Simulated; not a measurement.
# Ge2W: what a guessed cell relaxes into, part 4 of 4

Aim: relax a trial structure of Ge2W and see where it ends.

DFT PBE, scalar-relativistic, plane waves, PAW.

## 5. Changing settings: mp_grid.grid [5, 4, 4]

Contents of input.yaml:

```yaml
crystal:
  lattice:
    - [4.3335639866, 0.0, 0.0]
    - [0.0, 5.1853680759, 0.0]
    - [0.0, 0.0, 4.7013162484]
  atoms:
    - { symbol: Ge, position: [0.0, 0.7479904935, 0.8291245786] }
    - { symbol: Ge, position: [0.0, 0.2520095065, 0.8291245786] }
    - { symbol: Ge, position: [0.5, 0.2479904935, 0.1708754214] }
    - { symbol: Ge, position: [0.5, 0.7520095065, 0.1708754214] }
    - { symbol: W, position: [0.0, 0.0, 0.3543850813] }
    - { symbol: W, position: [0.5, 0.5, 0.6456149187] }
basis:
  ecutwfc: 420
kpoints:
  mp_grid: { grid: [5, 4, 4] }
hamiltonian:
  xc: pbe
scf:
  occupations: { method: gaussian, width: 0.1 }
output:
  forces: true
  eigenvalues: true
  stress: true
```

Command:

```
$ dft run input.yaml --threads 1 --pin off --max-ram 2560MiB --backend cpu --events-out ev --progress --plain --runs-dir out
```

Log, cut to the lines that bear on the results:

```text
Warning: RAYON_NUM_THREADS=1 ignored (pool sized by the plan → 1); use --threads N
[...]
Pseudopotentials: kind: paw
Pseudopotential: Ge, paw, valence charge 14, recommended cutoff 420 eV (normal), Ge.paw
Pseudopotential: W, paw, valence charge 14, recommended cutoff 420 eV (normal), W.paw
Functional definition: PBE
[...]
Crystal: 6 atoms, lattice volume = 105.644 Å³
[...]
  atom   3  Ge    -0.00000000     0.00970028     0.01680410
  atom   4  Ge     0.00000000    -0.00970028     0.01680410
  atom   5  W      0.00000000    -0.00000000    -0.01387956
  atom   6  W      0.00000000     0.00000000     0.01387956
[...]
--- Stress (GPa, compression-positive) ---
        0.194020       0.000000      -0.000000
        0.000000       0.102637      -0.000000
       -0.000000      -0.000000      -0.109503
  P = ⅓ Tr σ = 0.0624 GPa (0.624 kbar)
--- Band table (eV; the first three rows and the last of 27) ---
[...]
```

It took 8.2 s on 1 thread of Arm Neoverse V2, shared host; peak memory 0.41 GiB.

```tsv
run	ending	energy change	pressure (GPa)	gap (eV)	force (eV/Å)	cycles	time
step 4	converged	0	0.0	0.00	0.00	-	5 min
variant	converged	+1.5 meV/atom	0.1	0.00	0.02	8	8.2 s
```

Changing the k-point mesh moves the energy by +1.5 meV/atom. The energy is not variational in the mesh, so the sign tells nothing.

## 6. Outcome

The summary covers parts 1 to 4. Changes of volume or cell count from the first structure of part 1.

| quantity | value |
| --- | --- |
| symmetry at the end (tolerance 0.05 Å) | space group Pmmn (No. 59) |
| conventional cell | a = 4.334 Å, b = 5.185 Å, c = 4.701 Å, α = 90.00°, β = 90.00°, γ = 90.00° |
| volume | 17.61 Å³/atom |
| energy over the elements | +0.46 eV/atom |
| gap on the mesh | none (metal) |

**Reading.** The space group Pmmn (No. 59) is kept, and the volume per atom shrinks by 21.4 % from the first guess. With a positive formation energy it can't be a ground state. No finished test with a distortion of lower symmetry is shown, so the end may be a saddle point. Spin-orbit coupling is left out for W. Where forces pass 15 eV/Å atoms stand far too close, the PAW spheres overlap strongly and those numbers are rough.
